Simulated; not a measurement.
# Mo2S4 sheet: relaxing cell and atoms and relaxing the atoms, part 2 of 3

The task, for Mo2S4 sheet: 7 runs in a chain (relaxing cell and atoms and relaxing the atoms).

DFT PBE+D3(BJ), scalar-relativistic, plane waves, PAW. Earlier steps stand in the parts before.

## 5. Relaxing the atoms

It takes the final geometry of step 2: the cell is strained.

Contents of input.yaml:

```yaml
crystal:
  lattice:
    - [3.1832328746, 0.0, 0.0]
    - [-1.5916164373, 2.7294658768, 0.0]
    - [0.0, 0.0, 42.3539999998]
  atoms:
    - { symbol: S, position: [0.6666666667, 0.3333333333, 0.2134808151] }
    - { symbol: Mo, position: [0.3333333333, 0.6666666667, 0.2504922313] }
    - { symbol: S, position: [0.6666666667, 0.3333333333, 0.287467035] }
    - { symbol: S, position: [0.3333333333, 0.6666666667, 0.3565571421] }
    - { symbol: Mo, position: [0.6666666667, 0.3333333333, 0.3935319459] }
    - { symbol: S, position: [0.3333333333, 0.6666666667, 0.4305433621] }
  periodic: [true, true, false]
scf:
  occupations: { method: gaussian, width: 0.02 }
  n_extra_bands: 6
output:
  forces: true
  stress: false
  write_density: true
  write_potential: true
  elf: true
  volumetric_format: npy
kpoints:
  mp_grid: { grid: [12, 12, 1] }
hamiltonian:
  xc: pbe
  dispersion: d3bj
relax:
  f_tol: 0.003
  max_steps: 100
```

The run is started by

```console
$ dft run input.yaml --threads 4 --pin off --max-ram 10240MiB --backend cpu --events-out ev --progress --plain --runs-dir out
```

Standard output:

```text
Warning: RAYON_NUM_THREADS=4 ignored (pool sized by the plan → 4); use --threads N
scf.n_extra_bands = 6 over 26 filled bands (N_el = 52.0): the run solves 32 bands
Engine: dft, x86_64-unknown-linux-gnu
Pseudopotentials: kind: paw
Pseudopotential: S, paw, valence charge 6, recommended cutoff 420 eV (normal), S.paw
Pseudopotential: Mo, paw, valence charge 14, recommended cutoff 420 eV (normal), Mo.paw
Functional definition: PBE
  parameter kappa = 0.804
  parameter beta = 0.06672455060314922
  exchange = pbe_x(kappa = kappa, mu = beta*pi^2/3)
  correlation = pbe_c(beta = beta)
Crystal: 6 atoms, lattice volume = 367.994 Å³
Basis set: ecut = 420 eV, 7165 PW (Γ), exchange–correlation on 48×48×576 points (8 copies of the dense FFT grid, shifted against one another)
Bands: 32, of which v1, the nominal top of the filled ones, is band 26 counted from 1 (25 counted from 0)
Symmetry: 4 space group operations
Space group: C2/m (ITA 12), of the structure as read, at distance tolerance 7.2e-5 Å
k-points: 43 of 144
Non-local potential: S, projectors of the file, l = 0: 2, l = 1: 2, l = 2: 2
Non-local potential: Mo, projectors of the file, l = 0: 3, l = 1: 2, l = 2: 2, l = 3: 1
PAW form: soft (Blöchl's): semilocal exchange-correlation on the pseudo side does not see the compensation charge
PAW one-centre angular grid: S, 110 points (default); XC on 64 Gauss nodes
PAW one-centre angular grid: Mo, 590 points (default); XC on 64 Gauss nodes
Initial density: superposition of atomic densities (neutral atoms: chi_scale 0, normalization atom), corrected by the library's trained network
Initial wavefunctions: pseudopotential atomic-orbital guess
Functional: x = pbe(κ = 0.804, μ = 0.2195149727645171), c = pbe(β = 0.06672455060314922)
SCF iter   1: F=—  HF=-13527.781230 eV  |F-HF|=—  |Δ(HF+E_count)|=         —  Δρ=3.14e-3  dr2=8.01e-2  ethr=1.77e-3  ⟨swp⟩=15.9  Hψ=11157  notcnv=0
preconditioner: auto → Resta (q_TF=auto, 1.969 Å⁻¹)  ε∞=3.3  [insulator: Δε(μ)=1.168 eV  Ē_g=7.731 eV  σ=0.020 eV  W_gap=1.00  n_scr=26 (ndim 8)  ℏωp=11.6 eV  f_vac=0.696  D(μ)=0.00/eV (n_scr^D=0)  ε∞_Penn≈3.3  vacuum switching on, ρ_ref=4.3e-3 e/Å³]
SCF iter   2: F=—  HF=-13527.792755 eV  |F-HF|=—  |Δ(HF+E_count)|=   1.15e-2  Δρ=2.25e-3  dr2=8.22e-2  ethr=1.54e-4  ⟨swp⟩=4.4  Hψ=3277  notcnv=0  defer=59
SCF iter   3: F=—  HF=-13527.787885 eV  |F-HF|=—  |Δ(HF+E_count)|=   4.87e-3  Δρ=1.22e-3  dr2=1.99e-3  ethr=1.54e-4  ⟨swp⟩=2.7  Hψ=2086  notcnv=0  defer=60
SCF iter   4: F=—  HF=-13527.791128 eV  |F-HF|=—  |Δ(HF+E_count)|=   3.24e-3  Δρ=2.31e-4  dr2=5.11e-4  ethr=3.82e-6  ⟨swp⟩=3.5  Hψ=3553  notcnv=0  defer=59
SCF iter   5: F=—  HF=-13527.791104 eV  |F-HF|=—  |Δ(HF+E_count)|=   2.42e-5  Δρ=1.01e-4  dr2=9.29e-5  ethr=9.82e-7  ⟨swp⟩=3.1  Hψ=2578  notcnv=0  defer=59
SCF iter   6: F=—  HF=-13527.791080 eV  |F-HF|=—  |Δ(HF+E_count)|=   2.36e-5  Δρ=4.23e-5  dr2=7.40e-6  ethr=1.79e-7  ⟨swp⟩=3.3  Hψ=2542  notcnv=0  defer=59
SCF iter   7: F=—  HF=-13527.791084 eV  |F-HF|=—  |Δ(HF+E_count)|=   3.52e-6  Δρ=1.98e-5  dr2=5.38e-6  ethr=1.42e-8  ⟨swp⟩=3.2  Hψ=3102  notcnv=0  defer=59
SCF iter   8: F=—  HF=-13527.791083 eV  |F-HF|=—  |Δ(HF+E_count)|=   6.35e-7  Δρ=6.90e-6  dr2=6.37e-7  ethr=1.03e-8  ⟨swp⟩=2.4  Hψ=2059  notcnv=0  defer=59
SCF iter   9: F=-13527.791083 eV  HF=-13527.791083 eV  |F-HF|=8.55e-11  |Δ(HF+E_count)|=   3.18e-8  Δρ=9.96e-7  dr2=4.63e-9  ethr=4.33e-10  ⟨swp⟩=15.6  Hψ=14667  notcnv=0
SCF 1 converged in 9 iterations: F = -13527.791083 eV  dr2 = 4.63e-9
relax step   1: F+E_penalty+E_count = -13527.79108307 eV  Δ(F+E_penalty+E_count) = +0.000e0 eV  max|allowed force component| = 9.919e-2 eV/Å  Δτ_max = 0.0000 Å  (9 SCF iters, dr2 threshold 2.25e-7 eV, accepted)
Initial density: handed on by an earlier stage of this run
Initial wavefunctions: those handed on with the density
iter 1 solved again at ethr=1.41e-6 eV; its pass at ethr=3.10e-3 eV (dr2=7.33e-4 eV) is discarded
SCF iter   1: F=—  HF=-13527.792265 eV  |F-HF|=—  |Δ(HF+E_count)|=         —  Δρ=4.21e-4  dr2=7.63e-4  ethr=1.41e-6  ⟨swp⟩=3.3  Hψ=5513  notcnv=0  defer=58
preconditioner: auto → Resta (q_TF=auto, 1.969 Å⁻¹)  ε∞=3.2  [insulator: Δε(μ)=1.165 eV  Ē_g=7.759 eV  σ=0.020 eV  W_gap=1.00  n_scr=26 (ndim 8)  ℏωp=11.6 eV  f_vac=0.697  D(μ)=0.00/eV (n_scr^D=0)  ε∞_Penn≈3.2  vacuum switching on, ρ_ref=4.4e-3 e/Å³]
SCF iter   2: F=—  HF=-13527.792173 eV  |F-HF|=—  |Δ(HF+E_count)|=   9.21e-5  Δρ=2.46e-4  dr2=3.65e-4  ethr=1.41e-6  ⟨swp⟩=3.2  Hψ=2527  notcnv=0  defer=58
SCF iter   3: F=—  HF=-13527.792117 eV  |F-HF|=—  |Δ(HF+E_count)|=   5.58e-5  Δρ=1.42e-4  dr2=7.64e-5  ethr=7.03e-7  ⟨swp⟩=2.3  Hψ=1952  notcnv=0  defer=58
SCF iter   4: F=—  HF=-13527.792111 eV  |F-HF|=—  |Δ(HF+E_count)|=   6.98e-6  Δρ=6.17e-5  dr2=1.59e-5  ethr=1.47e-7  ⟨swp⟩=2.9  Hψ=2462  notcnv=0  defer=58
SCF iter   5: F=—  HF=-13527.792109 eV  |F-HF|=—  |Δ(HF+E_count)|=   1.76e-6  Δρ=1.87e-5  dr2=4.13e-6  ethr=3.07e-8  ⟨swp⟩=3.3  Hψ=2567  notcnv=0  defer=58
SCF iter   6: F=-13527.792109 eV  HF=-13527.792109 eV  |F-HF|=4.86e-8  |Δ(HF+E_count)|=   1.99e-7  Δρ=5.33e-6  dr2=1.26e-7  ethr=1.18e-9  ⟨swp⟩=14.6  Hψ=16233  notcnv=0
SCF 2 converged in 6 iterations: F = -13527.792109 eV  dr2 = 1.26e-7
relax step   2: F+E_penalty+E_count = -13527.79210850 eV  Δ(F+E_penalty+E_count) = -1.025e-3 eV  max|allowed force component| = 4.902e-2 eV/Å  Δτ_max = 0.0104 Å  (6 SCF iters, dr2 threshold 6.15e-7 eV, accepted)
SCF iter   1: F=—  HF=-13527.792802 eV  |F-HF|=—  |Δ(HF+E_count)|=         —  Δρ=9.78e-4  dr2=2.51e-3  ethr=4.43e-5  ⟨swp⟩=4.1  Hψ=3753  notcnv=0  defer=58
preconditioner: auto → Resta (q_TF=auto, 1.969 Å⁻¹)  ε∞=3.2  [insulator: Δε(μ)=1.163 eV  Ē_g=7.757 eV  σ=0.020 eV  W_gap=1.00  n_scr=26 (ndim 8)  ℏωp=11.6 eV  f_vac=0.698  D(μ)=0.00/eV (n_scr^D=0)  ε∞_Penn≈3.2  vacuum switching on, ρ_ref=4.4e-3 e/Å³]
SCF iter   2: F=—  HF=-13527.792343 eV  |F-HF|=—  |Δ(HF+E_count)|=   4.60e-4  Δρ=4.75e-4  dr2=9.36e-4  ethr=4.82e-6  ⟨swp⟩=3.3  Hψ=3089  notcnv=0  defer=58
SCF iter   3: F=—  HF=-13527.792331 eV  |F-HF|=—  |Δ(HF+E_count)|=   1.16e-5  Δρ=3.10e-4  dr2=9.47e-4  ethr=1.80e-6  ⟨swp⟩=3.3  Hψ=2736  notcnv=0  defer=58
SCF iter   4: F=—  HF=-13527.792248 eV  |F-HF|=—  |Δ(HF+E_count)|=   8.31e-5  Δρ=5.94e-5  dr2=9.47e-6  ethr=1.80e-6  ⟨swp⟩=2.2  Hψ=1739  notcnv=0  defer=58
SCF iter   5: F=—  HF=-13527.792249 eV  |F-HF|=—  |Δ(HF+E_count)|=   9.03e-7  Δρ=5.51e-5  dr2=3.05e-5  ethr=1.82e-8  ⟨swp⟩=3.6  Hψ=3306  notcnv=0  defer=58
SCF iter   6: F=—  HF=-13527.792245 eV  |F-HF|=—  |Δ(HF+E_count)|=   3.75e-6  Δρ=1.42e-5  dr2=3.71e-6  ethr=1.82e-8  ⟨swp⟩=2.9  Hψ=2358  notcnv=0  defer=58
SCF iter   7: F=—  HF=-13527.792245 eV  |F-HF|=—  |Δ(HF+E_count)|=   6.57e-8  Δρ=9.73e-6  dr2=1.83e-6  ethr=7.13e-9  ⟨swp⟩=2.9  Hψ=2432  notcnv=0  defer=58
SCF iter   8: F=—  HF=-13527.792245 eV  |F-HF|=—  |Δ(HF+E_count)|=   1.54e-7  Δρ=4.83e-6  dr2=4.53e-7  ethr=3.52e-9  ⟨swp⟩=2.0  Hψ=1800  notcnv=0  defer=58
SCF iter   9: F=-13527.792245 eV  HF=-13527.792245 eV  |F-HF|=4.53e-10  |Δ(HF+E_count)|=   2.43e-8  Δρ=5.15e-7  dr2=1.29e-9  ethr=2.89e-10  ⟨swp⟩=15.0  Hψ=13930  notcnv=0
SCF 3 converged in 9 iterations: F = -13527.792245 eV  dr2 = 1.29e-9
relax step   3: F+E_penalty+E_count = -13527.79224476 eV  Δ(F+E_penalty+E_count) = -1.363e-4 eV  max|allowed force component| = 5.463e-3 eV/Å  Δτ_max = 0.0156 Å  (9 SCF iters, dr2 threshold 1.50e-7 eV, accepted)
SCF iter   1: F=—  HF=-13527.792498 eV  |F-HF|=—  |Δ(HF+E_count)|=         —  Δρ=5.54e-4  dr2=8.02e-4  ethr=1.53e-5  ⟨swp⟩=3.7  Hψ=3607  notcnv=0  defer=58
preconditioner: auto → Resta (q_TF=auto, 1.969 Å⁻¹)  ε∞=3.2  [insulator: Δε(μ)=1.172 eV  Ē_g=7.753 eV  σ=0.020 eV  W_gap=1.00  n_scr=26 (ndim 8)  ℏωp=11.6 eV  f_vac=0.697  D(μ)=0.00/eV (n_scr^D=0)  ε∞_Penn≈3.2  vacuum switching on, ρ_ref=4.4e-3 e/Å³]
SCF iter   2: F=—  HF=-13527.792351 eV  |F-HF|=—  |Δ(HF+E_count)|=   1.47e-4  Δρ=2.68e-4  dr2=3.08e-4  ethr=1.54e-6  ⟨swp⟩=3.3  Hψ=3096  notcnv=0  defer=58
SCF iter   3: F=—  HF=-13527.792350 eV  |F-HF|=—  |Δ(HF+E_count)|=   1.12e-6  Δρ=1.77e-4  dr2=3.04e-4  ethr=5.93e-7  ⟨swp⟩=3.5  Hψ=2850  notcnv=0  defer=58
SCF iter   4: F=—  HF=-13527.792324 eV  |F-HF|=—  |Δ(HF+E_count)|=   2.56e-5  Δρ=3.17e-5  dr2=2.08e-6  ethr=5.84e-7  ⟨swp⟩=2.1  Hψ=1710  notcnv=0  defer=58
SCF iter   5: F=—  HF=-13527.792313 eV  |F-HF|=—  |Δ(HF+E_count)|=   1.11e-5  Δρ=1.87e-5  dr2=3.70e-6  ethr=4.00e-9  ⟨swp⟩=3.9  Hψ=3460  notcnv=0  defer=58
SCF iter   6: F=—  HF=-13527.792312 eV  |F-HF|=—  |Δ(HF+E_count)|=   3.91e-7  Δρ=6.43e-6  dr2=6.86e-7  ethr=4.00e-9  ⟨swp⟩=2.6  Hψ=2064  notcnv=0  defer=58
SCF iter   7: F=—  HF=-13527.792312 eV  |F-HF|=—  |Δ(HF+E_count)|=   8.08e-9  Δρ=4.08e-6  dr2=3.31e-7  ethr=1.32e-9  ⟨swp⟩=3.4  Hψ=2740  notcnv=0  defer=58
SCF iter   8: F=—  HF=-13527.792312 eV  |F-HF|=—  |Δ(HF+E_count)|=   2.95e-8  Δρ=1.96e-6  dr2=8.06e-8  ethr=6.37e-10  ⟨swp⟩=1.8  Hψ=1567  notcnv=0  defer=58
SCF iter   9: F=-13527.792312 eV  HF=-13527.792312 eV  |F-HF|=8.73e-11  |Δ(HF+E_count)|=   2.54e-9  Δρ=2.38e-7  dr2=3.68e-10  ethr=1.73e-11  ⟨swp⟩=11.9  Hψ=13983  notcnv=0
SCF 4 converged in 9 iterations: F = -13527.792312 eV  dr2 = 3.68e-10
relax step   4: F+E_penalty+E_count = -13527.79231238 eV  Δ(F+E_penalty+E_count) = -6.763e-5 eV  max|allowed force component| = 2.457e-2 eV/Å  Δτ_max = 0.0081 Å  (9 SCF iters, accepted)
SCF iter   1: F=—  HF=-13527.792374 eV  |F-HF|=—  |Δ(HF+E_count)|=         —  Δρ=1.36e-4  dr2=4.65e-5  ethr=9.34e-7  ⟨swp⟩=3.4  Hψ=3570  notcnv=0  defer=58
preconditioner: auto → Resta (q_TF=auto, 1.969 Å⁻¹)  ε∞=3.2  [insulator: Δε(μ)=1.174 eV  Ē_g=7.754 eV  σ=0.020 eV  W_gap=1.00  n_scr=26 (ndim 8)  ℏωp=11.6 eV  f_vac=0.697  D(μ)=0.00/eV (n_scr^D=0)  ε∞_Penn≈3.2  vacuum switching on, ρ_ref=4.4e-3 e/Å³]
SCF iter   2: F=—  HF=-13527.792371 eV  |F-HF|=—  |Δ(HF+E_count)|=   2.93e-6  Δρ=6.72e-5  dr2=1.65e-5  ethr=8.95e-8  ⟨swp⟩=3.1  Hψ=3036  notcnv=0  defer=58
SCF iter   3: F=—  HF=-13527.792353 eV  |F-HF|=—  |Δ(HF+E_count)|=   1.78e-5  Δρ=4.20e-5  dr2=2.09e-5  ethr=3.17e-8  ⟨swp⟩=3.3  Hψ=2705  notcnv=0  defer=58
SCF iter   4: F=—  HF=-13527.792352 eV  |F-HF|=—  |Δ(HF+E_count)|=   1.70e-6  Δρ=7.50e-6  dr2=1.21e-7  ethr=3.17e-8  ⟨swp⟩=2.3  Hψ=1847  notcnv=0  defer=58
SCF iter   5: F=—  HF=-13527.792352 eV  |F-HF|=—  |Δ(HF+E_count)|=   1.42e-7  Δρ=5.47e-6  dr2=2.85e-7  ethr=7.26e-11  ⟨swp⟩=16.1  Hψ=15081  notcnv=0
SCF iter   6: F=-13527.792352 eV  HF=-13527.792352 eV  |F-HF|=2.22e-8  |Δ(HF+E_count)|=   3.45e-8  Δρ=1.54e-6  dr2=2.67e-8  ethr=7.26e-11  ⟨swp⟩=11.1  Hψ=12476  notcnv=0
SCF 5 converged in 6 iterations: F = -13527.792352 eV  dr2 = 2.67e-8
relax step   5: F+E_penalty+E_count = -13527.79235163 eV  Δ(F+E_penalty+E_count) = -3.925e-5 eV  max|allowed force component| = 9.568e-4 eV/Å  Δτ_max = 0.0021 Å  (6 SCF iters, dr2 threshold 3.77e-8 eV, accepted)
iter 1 solved again at ethr=5.22e-11 eV; its pass at ethr=3.10e-3 eV (dr2=2.72e-8 eV) is discarded
SCF iter   1: F=—  HF=-13527.792347 eV  |F-HF|=—  |Δ(HF+E_count)|=         —  Δρ=1.57e-6  dr2=2.71e-8  ethr=5.22e-11  ⟨swp⟩=1.3  Hψ=3829  notcnv=0  defer=58
SCF iter   2: F=—  HF=-13527.792352 eV  |F-HF|=—  |Δ(HF+E_count)|=   4.50e-6  Δρ=1.05e-6  dr2=2.68e-8  ethr=5.21e-11  ⟨swp⟩=3.0  Hψ=2660  notcnv=0  defer=58
SCF iter   3: F=-13527.792352 eV  HF=-13527.792352 eV  |F-HF|=7.02e-10  |Δ(HF+E_count)|=   1.90e-9  Δρ=5.73e-7  dr2=9.78e-10  ethr=1.73e-11  ⟨swp⟩=11.1  Hψ=12499  notcnv=0
SCF 6 converged in 3 iterations: F = -13527.792352 eV  dr2 = 9.78e-10
relax step   6: F+E_penalty+E_count = -13527.79235165 eV  Δ(F+E_penalty+E_count) = -2.120e-8 eV  max|allowed force component| = 1.004e-3 eV/Å  Δτ_max = 0.0000 Å  (3 SCF iters, accepted)
NSCF: frozen V_eff on 43 k-points
the band table was solved once a step of the walk had ended and its energy, with any forces and stress, was formed, with the checks that follow a solve (8768 applications of the Hamiltonian). They found nothing against the state; the energy, forces and stress were not computed again (output.eigenvalues in the input reference)
SCF converged after 3 iterations
Free energy (F): -13527.792352 eV
Harris-Foulkes:  -13527.792352 eV  (|F-HF|=7.02e-10)
Internal energy: -13527.792352 eV  (E = F + TS)
E sigma→0 (E₀):  -13527.792352 eV
Fermi energy:    -4.810287 eV
--- Per-component energies (eV) ---
  E_band       = -1152.977959
  E_kinetic    = 1312.350232
  E_local      = -196484.068697  (includes V_loc(G=0)·N_el)
  E_nonlocal   = 398.353338
  E_hartree    = 97368.639652
  E_xc         = -757.137206
  E_vxc        = -810.172495  (∫ρ·V_xc dr)
  E_paw        = -8803.084778  (= ΣΔE_a)
  E_vpaw       = -306.713543  (= ΣTr[D̂ρ^β])
  E_aug_tail   = 0.000083  (compensation charges beyond the density's cutoff)
  E_ewald      = 93439.387703
  E_disp       = -2.232679  (pairwise vdW)
  E_smearing   = -0.000000  (= −TS)
  E_closure    = -0.000000  (closes the sum)
  Σ components = -13527.792352   (vs F -13527.792352, Δ=0.00e0)
--- Forces (eV/Å), atoms counted from 1 ---
  atom   1  S     -0.00000000    -0.00019873     0.00038565
  atom   2  Mo    -0.00000000     0.00003047    -0.00100385
  atom   3  S     -0.00000000     0.00012573     0.00014164
  atom   4  S      0.00000000    -0.00012573    -0.00014164
  atom   5  Mo     0.00000000    -0.00003047     0.00100385
  atom   6  S      0.00000000     0.00019873    -0.00038565
  max |Σ_I F_I| component: 5.42e-20 eV/Å
--- Band table (eV; the first three rows and the last of 43) ---
  k-point 0: bands = ["-66.7822", "-66.7822", "-40.9306", "-40.9305", "-40.7153", "-40.7153", "-40.6995", "-40.6995", "-20.1907", "-20.0170", "-18.9050", "-18.6417", "-11.9370", "-11.3337", "-8.6089", "-8.6000", "-8.5016", "-8.4928", "-8.3080", "-7.4790", "-7.4484", "-7.4135", "-7.3863", "-7.1651", "-6.1434", "-5.3972", "-3.1872", "-3.1628", "-3.1311", "-3.1095", "-2.9878", "-2.8987"]
  k-point 1: bands = ["-66.7794", "-66.7794", "-40.9252", "-40.9251", "-40.7269", "-40.7269", "-40.7217", "-40.7217", "-20.0847", "-19.9118", "-18.8563", "-18.6011", "-11.8187", "-11.2165", "-8.7441", "-8.7294", "-8.5859", "-8.5006", "-8.4879", "-7.9367", "-7.6512", "-7.6178", "-7.2424", "-6.8325", "-6.1604", "-5.5522", "-3.2583", "-3.2418", "-3.1399", "-3.1232", "-3.0627", "-3.0152"]
  k-point 2: bands = ["-66.7719", "-66.7719", "-40.9104", "-40.9104", "-40.8011", "-40.8011", "-40.7391", "-40.7391", "-19.7826", "-19.6131", "-18.7174", "-18.4861", "-11.5172", "-10.9319", "-9.3105", "-9.2625", "-9.0998", "-8.6284", "-8.2032", "-8.1763", "-8.0512", "-8.0156", "-7.2009", "-6.7748", "-6.3029", "-6.0436", "-3.6570", "-3.4468", "-3.4099", "-3.3564", "-3.2682", "-3.0898"]
  k-point 42: bands = ["-66.7428", "-66.7428", "-41.0240", "-41.0240", "-40.8692", "-40.8692", "-40.8520", "-40.8520", "-18.2816", "-18.1831", "-18.0311", "-17.9580", "-11.1972", "-11.0232", "-10.9221", "-10.8519", "-9.6985", "-9.6271", "-9.2899", "-8.9889", "-8.9540", "-8.7721", "-7.7130", "-7.4791", "-6.4603", "-6.4039", "-3.9045", "-3.6290", "-3.2350", "-3.0644", "-2.9702", "-2.5234"]
--- Relaxed structure (6 steps of the walk, 6 accepted, 0 SCFs on fresh bases) ---
  F+E_penalty+E_count = -13527.79235165 eV   max|allowed force component| = 1.004e-3 eV/Å
  cell:  # Å, volume = 367.9938 Å³
    - [3.1832328746, 0.0, 0.0]
    - [-1.5916164373, 2.7294658768, 0.0]
    - [0.0, 0.0, 42.3539999998]
  atoms:
    - { symbol: S, position: [0.6675961071461496, 0.3351922142922992, 0.2137321442558485] }
    - { symbol: Mo, position: [0.33367088740304085, 0.6673417748060818, 0.25061906449159205] }
    - { symbol: S, position: [0.6675957496468533, 0.3351914992937066, 0.2874670320896816] }
    - { symbol: S, position: [0.3324042503531467, 0.6648085007062935, 0.3565571450769852] }
    - { symbol: Mo, position: [0.6663291125969591, 0.3326582251939183, 0.39340511267507466] }
    - { symbol: S, position: [0.3324038928538504, 0.6648077857077009, 0.4302920329108183] }
```

Run time: 2.2 min. Hardware: 4 threads of Intel Xeon Platinum 8259CL at 2.50GHz (Skylake/Cascade Lake), shared host; peak memory 0.99 GiB.

The steps of the relaxation:

| step | E - E(step 1) (eV/cell) | largest force component (eV/Å) |
| --- | --- | --- |
| 1 | 0.0000 | 0.0992 |
| 2 | -0.0010 | 0.0490 |
| 3 | -0.0012 | 0.0055 |
| 4 | -0.0012 | 0.0246 |
| 5 | -0.0013 | 0.0010 |
| 6 | -0.0013 | 0.0010 |

Step 1 is the start.

Axes a, b and c in the maps are those of this run's conventional cell (a, b, c = 5.459, 3.183, 42.354 Å).

Density in a lattice plane of the grid's cell (edges 5.46 and 42.35 Å, at 0.000 of the third edge), which holds S and Mo.

Values in e/Å³, 12 rows by 6 columns:
```
0.00 0.00 0.00 0.00 0.00 0.00
0.00 0.00 0.00 0.00 0.00 0.00
0.00 0.00 0.00 0.00 0.00 0.00
0.00 0.00 0.00 0.00 0.00 0.00
0.00 0.00 0.00 0.00 0.00 0.00
0.00 0.00 0.00 0.00 0.00 0.00
0.10 0.48 1.06 0.65 0.70 0.23
0.02 0.15 0.55 0.15 0.04 0.04
0.17 1.03 6.48 0.92 0.25 0.23
0.00 0.00 0.00 0.01 0.01 0.01
0.00 0.00 0.00 0.00 0.00 0.00
0.00 0.00 0.00 0.00 0.00 0.00
```
Columns run along the first of these edges and rows up along the second, over one cell in 6 and 12 even steps from the bottom left corner. Atoms in the plane (fractional): S at (0.67, 0.21), Mo at (0.33, 0.25), S at (0.67, 0.29), S at (0.33, 0.36), Mo at (0.67, 0.39), S at (0.33, 0.43).

ELF in the same plane.

Ten even steps from '0' (0.00) to '9' (0.94):
```
000000
000000
000000
000000
000000
000000
000000
000000
000000
000000
079800
433363
083811
000898
443322
000898
000000
000000
000000
000000
```
Columns run along the first of these edges and rows up along the second, over one cell in 6 and 20 even steps from the bottom left corner. Atoms in the plane (fractional): S at (0.67, 0.21), Mo at (0.33, 0.25), S at (0.67, 0.29), S at (0.33, 0.36), Mo at (0.67, 0.39), S at (0.33, 0.43).

Both are smooth fields of the valence electrons: close to the nuclei they are not physical.

The highest ELF values outside the cores: 0.96 beside S, off the lines to its neighbours, 1.0 Å from S; 0.86 on the S–Mo line, 0.8 Å from S; 0.86 in the shell around S, 0.8 Å from S.

## 6. Relaxing the atoms

It takes the final geometry of step 2: the cell is strained.

Edit input.yaml of step 5 so:

```diff
@@ -2,4 +2,4 @@
   lattice:
-    - [3.1832328746, 0.0, 0.0]
-    - [-1.5916164373, 2.7294658768, 0.0]
+    - [3.2147500318, 0.0, 0.0]
+    - [-1.6073750159, 2.7294658768, 0.0]
     - [0.0, 0.0, 42.3539999998]
@@ -19,6 +19,2 @@
   stress: false
-  write_density: true
-  write_potential: true
-  elf: true
-  volumetric_format: npy
 kpoints:
```

The run is started by

```console
$ dft run input.yaml --threads 4 --pin off --max-ram 10240MiB --backend cpu --events-out ev --progress --plain --runs-dir out
```

Standard output, shortened:

```text
Warning: RAYON_NUM_THREADS=4 ignored (pool sized by the plan → 4); use --threads N
scf.n_extra_bands = 6 over 26 filled bands (N_el = 52.0): the run solves 32 bands
[...]
[... 4 set-up lines as earlier in the session ...]
[...]
Crystal: 6 atoms, lattice volume = 371.637 Å³
[...]
  atoms:
    - { symbol: S, position: [0.6685452744575713, 0.3370905489151428, 0.21396699618867962] }
    - { symbol: Mo, position: [0.33403326741989825, 0.6680665348397966, 0.25073034609325673] }
    - { symbol: S, position: [0.6685555481105104, 0.33711109622102114, 0.28745476872962505] }
    - { symbol: S, position: [0.3314444518894893, 0.6628889037789787, 0.35656940843704155] }
    - { symbol: Mo, position: [0.6659667325801015, 0.33193346516020317, 0.39329383107340987] }
    - { symbol: S, position: [0.33145472554242833, 0.6629094510848568, 0.4300571809779869] }
```

It took 1.7 min on 4 threads of Intel Xeon Platinum 8259CL at 2.50GHz (Skylake/Cascade Lake), shared host; peak memory 1 GiB.

Step by step:

```
step  energy from step 1 (eV/cell)  largest force component (eV/Å)
   1                        0.0000                          0.1945
   2                       -0.0039                          0.1040
   3                       -0.0045                          0.0111
   4                       -0.0045                          0.0107
   5                       -0.0050                          0.0025
   6                       -0.0050                          0.0010
```

Step 1 is the start.

(Continued in part 3 of 3.)
